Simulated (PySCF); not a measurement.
**C₇H₅F₃: runs on many settings**

Aim: see how C₇H₅F₃ (`FC1=C[C@@H]2C(C(F)F)=C[C@H]12`) answers to the choice of functional, basis, grid and SCF options, and what happens with inputs that are wrong on purpose.

Programs: PySCF 2.14.0, with density-fitted response routines of our own. Each step states its level of theory. These are calculated values for one molecule, in the gas phase or a continuum, unless marked as measured. Atoms are numbered from 0 throughout.

## (1) The molecule as given

15 atoms, charge 0, multiplicity 1; geometry from: GFN2-xTB.

Bonds of the start (Å): F0–C1 1.33, C1–C2 1.33, C2–C3 1.52, C3–C4 1.52, C4–C5 1.49, C5–F6 1.36, C5–F7 1.36, C4–C8 1.33, C8–C9 1.51, C9–C1 1.51, C9–C3 1.56, C2–H10 1.07, C3–H11 1.08, C5–H12 1.10, C8–H13 1.07, C9–H14 1.08.

## (2) Indirect couplings: PBE0/MINI in methanol

The job: settings as JSON, then the geometry in Å.

```
{"job": {"kind": "j", "xc": "PBE0", "basis": "MINI", "solvent": "methanol", "scf": {"conv": 1e-08}}, "charge": 0, "multiplicity": 1}
F     -2.223298    -2.013719    -1.280766
C     -1.650963    -0.954905    -0.712247
C     -1.347687     0.273864    -1.109944
C     -0.710481     0.614707     0.223953
C      0.733230     0.163131     0.348960
C      1.992567     0.899694     0.061601
F      2.066200     2.041214     0.796692
F      2.039708     1.293311    -1.238510
C      0.423769    -1.076525     0.727805
C     -1.069439    -0.835522     0.672076
H     -1.436906     0.835169    -2.016861
H     -1.026796     1.507348     0.747838
H      2.896914     0.305399     0.268977
H      0.985961    -1.961427     0.955797
H     -1.677192    -1.083750     1.532716
```

Level: PBE0/MINI indirect spin-spin coupling, non-relativistic, IEF-PCM methanol.

On the command line:

```console
$ OMP_NUM_THREADS=1 python probes_run.py task.json out
```

One launch serves the whole session: the jobs run in the order shown.

Standard output:

```text
final grid: 140128 points
cycle   1  E = -564.3236944439  dE =  2.273e+00  |g| = 5.976e-01  |ddm| = 6.486e+00
cycle   2  E = -564.3442538220  dE = -2.056e-02  |g| = 5.901e-01  |ddm| = 1.845e+00
cycle   3  E = -564.4522929747  dE = -1.080e-01  |g| = 5.648e-02  |ddm| = 9.115e-01
cycle   4  E = -564.4532111896  dE = -9.182e-04  |g| = 2.199e-02  |ddm| = 1.281e-01
cycle   5  E = -564.4533713655  dE = -1.602e-04  |g| = 3.221e-03  |ddm| = 3.938e-02
cycle   6  E = -564.4533748579  dE = -3.492e-06  |g| = 7.731e-04  |ddm| = 6.605e-03
cycle   7  E = -564.4533750141  dE = -1.562e-07  |g| = 3.678e-04  |ddm| = 1.632e-03
cycle   8  E = -564.4533750587  dE = -4.461e-08  |g| = 7.486e-05  |ddm| = 6.798e-04
cycle   9  E = -564.4533750605  dE = -1.807e-09  |g| = 2.183e-05  |ddm| = 1.576e-04
converged SCF energy = -564.4533750605

Indirect spin-spin couplings (Hz)
  i      j    bonds     total        FC       PSO       DSO        SD
  0 F    1 C    1   -383.715  -324.207   -47.553     1.327   -13.283
  0 F    2 C    2    -10.526     8.751   -34.424    -0.201    15.348
  0 F    3 C    3     -4.084    -0.382    -3.911    -0.301     0.511
  0 F    4 C    4     10.537     4.325     4.215    -0.184     2.181
  0 F    5 C    5      0.182     0.110     0.243    -0.132    -0.039
  0 F    6 F    6      0.559     0.031     1.388    -0.696    -0.165
  0 F    7 F    6      1.076     0.143     1.777    -0.359    -0.485
  0 F    8 C    3     -4.127    -2.833    -0.212    -0.068    -1.014
  0 F    9 C    2      8.785     6.524    -0.182    -0.022     2.465
  0 F   10 H    3     -9.618    -3.560    -4.219    -0.790    -1.050
  0 F   11 H    4      2.675     4.303     0.084    -1.383    -0.329
  0 F   12 H    6      0.551     0.349     0.780    -0.603     0.025
  0 F   13 H    4      0.753     0.206     1.117    -0.370    -0.200
  0 F   14 H    3     -0.316    -2.783     2.533    -0.464     0.397
  1 C    6 F    5      0.242     0.288     0.238    -0.176    -0.108
  1 C    7 F    5      0.860     0.446     0.527    -0.034    -0.079
  1 C   10 H    2     -4.053    -2.716    -0.988    -0.349         -
  1 C   11 H    3      4.189     4.634    -0.149    -0.295         -
  1 C   13 H    3      0.750     0.820     0.034    -0.104         -
  1 C   14 H    2     -5.186    -5.346     0.140     0.020         -
  2 C    7 F    4      0.309     0.092    -0.020     0.155     0.082
  2 C   10 H    1    101.312   100.414    -0.326     1.224         -
  2 C   11 H    2     -4.360    -4.328     0.043    -0.075         -
  2 C   12 H    4     -0.433    -0.260     0.057    -0.230         -
  2 C   13 H    4     -0.861    -0.683     0.177    -0.354         -
  2 C   14 H    3      2.778     3.417    -0.225    -0.414         -
  3 C    6 F    3     -0.577    -0.326    -0.280     0.118    -0.089
  3 C    7 F    3      0.484    -0.045     0.382     0.100     0.047
  3 C   10 H    2     -1.086    -0.731    -0.156    -0.199         -
  3 C   11 H    1     90.952    89.797    -0.246     1.400         -
  3 C   12 H    3      3.137     3.397     0.049    -0.309         -
  3 C   13 H    3      5.814     6.398    -0.098    -0.486         -
  3 C   14 H    2     -3.071    -3.267     0.330    -0.134         -
  4 C    6 F    2     16.630    11.822     2.098     0.250     2.461
  4 C    7 F    2     14.805    10.918     1.492     0.258     2.137
  4 C   10 H    3      0.619     0.695     0.018    -0.093         -
  4 C   11 H    2     -4.093    -4.280     0.138     0.049         -
  4 C   12 H    2      0.675     0.680    -0.184     0.178         -
  4 C   13 H    2     -4.251    -2.416    -1.491    -0.345         -
  4 C   14 H    3      3.705     4.282    -0.256    -0.322         -
  5 C    6 F    1   -317.246  -295.729   -26.694     1.404     3.773
  5 C    7 F    1   -318.298  -296.704   -26.689     1.414     3.681
  5 C   11 H    3      0.296     0.303    -0.037     0.030         -
  5 C   12 H    1     89.534    87.748     0.062     1.724         -
  5 C   13 H    3      0.786     0.740     0.007     0.039         -
  6 F    7 F    2    546.983   -13.997   387.044     0.123   173.813
  6 F    8 C    3     -0.841     0.247     1.885    -0.184    -2.789
  6 F   10 H    5      0.489    -0.002     1.001    -0.430    -0.080
  6 F   11 H    4      0.980     0.299    -0.102     0.668     0.115
  6 F   12 H    2     25.065    20.480     8.531    -0.195    -3.750
  6 F   13 H    4      0.152    -0.189     1.923    -0.809    -0.773
  6 F   14 H    5      0.346     0.477     0.680    -0.658    -0.153
  7 F    8 C    3     -0.617     1.083     1.712    -0.158    -3.254
  7 F   11 H    4      0.774    -0.121     1.423    -0.342    -0.186
  7 F   12 H    2     25.144    20.579     8.434    -0.173    -3.696
  7 F   13 H    4     -0.312    -0.302     1.822    -0.702    -1.131
  8 C   10 H    4     -0.876    -0.696     0.172    -0.352         -
  8 C   11 H    3      3.039     3.711    -0.285    -0.387         -
  8 C   12 H    3      0.246     0.456    -0.319     0.110         -
  8 C   13 H    1     99.693    99.086    -0.579     1.186         -
  8 C   14 H    2     -4.717    -4.678     0.059    -0.098         -
  9 C   10 H    3      5.899     6.484    -0.083    -0.502         -
  9 C   11 H    2     -2.980    -3.190     0.327    -0.118         -
  9 C   12 H    4     -0.415    -0.205     0.024    -0.235         -
  9 C   13 H    2     -0.614    -0.249    -0.155    -0.210         -
  9 C   14 H    1     88.516    87.366    -0.203     1.352         -
 10 H   11 H    3      0.085     0.769     0.170    -0.854         -
 10 H   12 H    5     -0.770     0.039     0.204    -1.013         -
 10 H   13 H    5     -0.965     0.220     0.272    -1.457         -
 10 H   14 H    4     -1.542     0.159     0.316    -2.017         -
 11 H   12 H    4     -1.400    -0.283     0.315    -1.432         -
 11 H   13 H    4     -1.575     0.091     0.300    -1.966         -
 11 H   14 H    3      0.629     0.953     0.020    -0.344         -
 12 H   13 H    4      0.659     0.141    -0.230     0.748         -
 12 H   14 H    5     -0.768     0.019     0.235    -1.022         -
 13 H   14 H    3     -0.020     0.690     0.182    -0.893         -
```

Wall time 6.9 s (1 thread of Intel Xeon 6975P-C, shared host); peak memory 0.66 GiB.

This basis has no tight s functions, so the Fermi-contact terms are rough.

A choice of the couplings up to four bonds, sorted by the number of bonds; isotopes 13C, 19F, 1H:

| pair | bonds | J (Hz) | Fermi contact (Hz) | dihedral (°) |
| --- | --- | --- | --- | --- |
| F0–C1 | 1 | -383.7 | -324.2 | – |
| C5–F7 | 1 | -318.3 | -296.7 | – |
| C5–F6 | 1 | -317.2 | -295.7 | – |
| C2–H10 | 1 | 101.3 | 100.4 | – |
| C8–H13 | 1 | 99.7 | 99.1 | – |
| C3–H11 | 1 | 91.0 | 89.8 | – |
| C5–H12 | 1 | 89.5 | 87.7 | – |
| C9–H14 | 1 | 88.5 | 87.4 | – |
| F6–F7 | 2 | 547.0 | -14.0 | – |
| F7–H12 | 2 | 25.1 | 20.6 | – |
| F6–H12 | 2 | 25.1 | 20.5 | – |
| C4–F6 | 2 | 16.6 | 11.8 | – |
| C4–F7 | 2 | 14.8 | 10.9 | – |
| F0–C2 | 2 | -10.5 | 8.8 | – |
| F0–C9 | 2 | 8.8 | 6.5 | – |
| C1–H14 | 2 | -5.2 | -5.3 | – |
| C8–H14 | 2 | -4.7 | -4.7 | – |
| F0–H10 | 3 | -9.6 | -3.6 | -1 |
| C9–H10 | 3 | 5.9 | 6.5 | – |
| C3–H13 | 3 | 5.8 | 6.4 | – |
| C1–H11 | 3 | 4.2 | 4.6 | – |
| F0–C8 | 3 | -4.1 | -2.8 | 95 |
| F0–C3 | 3 | -4.1 | -0.4 | – |
| C4–H14 | 3 | 3.7 | 4.3 | – |
| C3–H12 | 3 | 3.1 | 3.4 | 179 |
| C8–H11 | 3 | 3.0 | 3.7 | – |
| F0–C4 | 4 | 10.5 | 4.3 | – |
| F0–H11 | 4 | 2.7 | 4.3 | – |
| H11–H13 | 4 | -1.6 | 0.1 | – |
| H10–H14 | 4 | -1.5 | 0.2 | – |
| H11–H12 | 4 | -1.4 | -0.3 | – |

The spin-dipole term was solved for some atoms only; pairs without it lack that part.

The response was solved for the nuclei of F, H alone, so couplings that need other nuclei can be missing.

## (3) Shielding tensors: PBE0/pcSseg-0

The job, as its differences from that of step 2:

```diff
@@ -1,2 +1,2 @@
-{"job": {"kind": "j", "xc": "PBE0", "basis": "MINI", "solvent": "methanol", "scf": {"conv": 1e-08}}, "charge": 0, "multiplicity": 1}
+{"job": {"kind": "nmr", "xc": "PBE0", "basis": "pcSseg-0", "pop": false, "scf": {"diis": false, "max_cycle": 59}}, "charge": 0, "multiplicity": 1}
 F     -2.223298    -2.013719    -1.280766
```

With the program's defaults for keys left out, this is: GIAO PBE0/pcSseg-0 NMR shielding, non-relativistic, gas phase.

Standard output:

```text
final grid: 140128 points
cycle   1  E = -567.1318945781  dE =  1.931e+00  |g| = 7.334e-01  |ddm| = 4.785e+00
cycle   2  E = -567.0362898633  dE =  9.560e-02  |g| = 1.080e+00  |ddm| = 2.117e+00
cycle   3  E = -566.8670315938  dE =  1.693e-01  |g| = 1.421e+00  |ddm| = 2.530e+00
cycle   4  E = -566.3546566837  dE =  5.124e-01  |g| = 2.171e+00  |ddm| = 4.012e+00
cycle   5  E = -565.7121147463  dE =  6.425e-01  |g| = 2.728e+00  |ddm| = 5.367e+00
cycle   6  E = -562.5213369792  dE =  3.191e+00  |g| = 4.745e+00  |ddm| = 9.377e+00
cycle   7  E = -553.4307898143  dE =  9.091e+00  |g| = 6.673e+00  |ddm| = 1.866e+01
cycle   8  E = -453.7625509162  dE =  9.967e+01  |g| = 1.345e+01  |ddm| = 9.482e+01
cycle   9  E = -335.9209280138  dE =  1.178e+02  |g| = 9.064e+00  |ddm| = 1.443e+02
cycle  10  E = -303.3085481305  dE =  3.261e+01  |g| = 1.059e+01  |ddm| = 1.707e+02
[... 39 cycles left out ...]
cycle  50  E = -267.9020846279  dE = -1.008e+02  |g| = 8.866e+00  |ddm| = 2.855e+02
cycle  51  E = -167.1496128121  dE =  1.008e+02  |g| = 7.838e+00  |ddm| = 2.855e+02
cycle  52  E = -267.9020846279  dE = -1.008e+02  |g| = 8.866e+00  |ddm| = 2.855e+02
cycle  53  E = -167.1496128121  dE =  1.008e+02  |g| = 7.838e+00  |ddm| = 2.855e+02
cycle  54  E = -267.9020846279  dE = -1.008e+02  |g| = 8.866e+00  |ddm| = 2.855e+02
cycle  55  E = -167.1496128121  dE =  1.008e+02  |g| = 7.838e+00  |ddm| = 2.855e+02
cycle  56  E = -267.9020846279  dE = -1.008e+02  |g| = 8.866e+00  |ddm| = 2.855e+02
cycle  57  E = -167.1496128121  dE =  1.008e+02  |g| = 7.838e+00  |ddm| = 2.855e+02
cycle  58  E = -267.9020846279  dE = -1.008e+02  |g| = 8.866e+00  |ddm| = 2.855e+02
cycle  59  E = -167.1496128121  dE =  1.008e+02  |g| = 7.838e+00  |ddm| = 2.855e+02
SCF not converged, last energy = -167.1496128121
```

It took 19 s on 1 thread of Intel Xeon 6975P-C, shared host; peak memory 0.59 GiB.

Diagnosis: The SCF swings between two densities 100.75 Eh apart: plain iteration without DIIS overshoots. Cure: turn DIIS on. Numbers printed on the way are no properties of the molecule.

(Continued in part 2 of 2.)
